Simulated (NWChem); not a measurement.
Molecule: C$_{3}$H$_{5}$I; SMILES IC(C)=C

Computed with NWChem. Geometry: optimised at PBE0/def2-SVP. No frequency run checked for a minimum. def2 effective core potentials on I; no spin-orbit coupling. Ions are spin-unrestricted doublets at the neutral geometry; other ion states weren't tried.

For level PBE/def2-SVP:

```yaml
vertical ionisation energy, ΔSCF (eV): 8.78
"−ε(HOMO) (eV)": 5.76
```

Task: What are these values for level PBE0/def2-SVP?

Result: 
- vertical ionisation energy, ΔSCF (eV) = 8.99
- −ε(HOMO) (eV) = 6.88
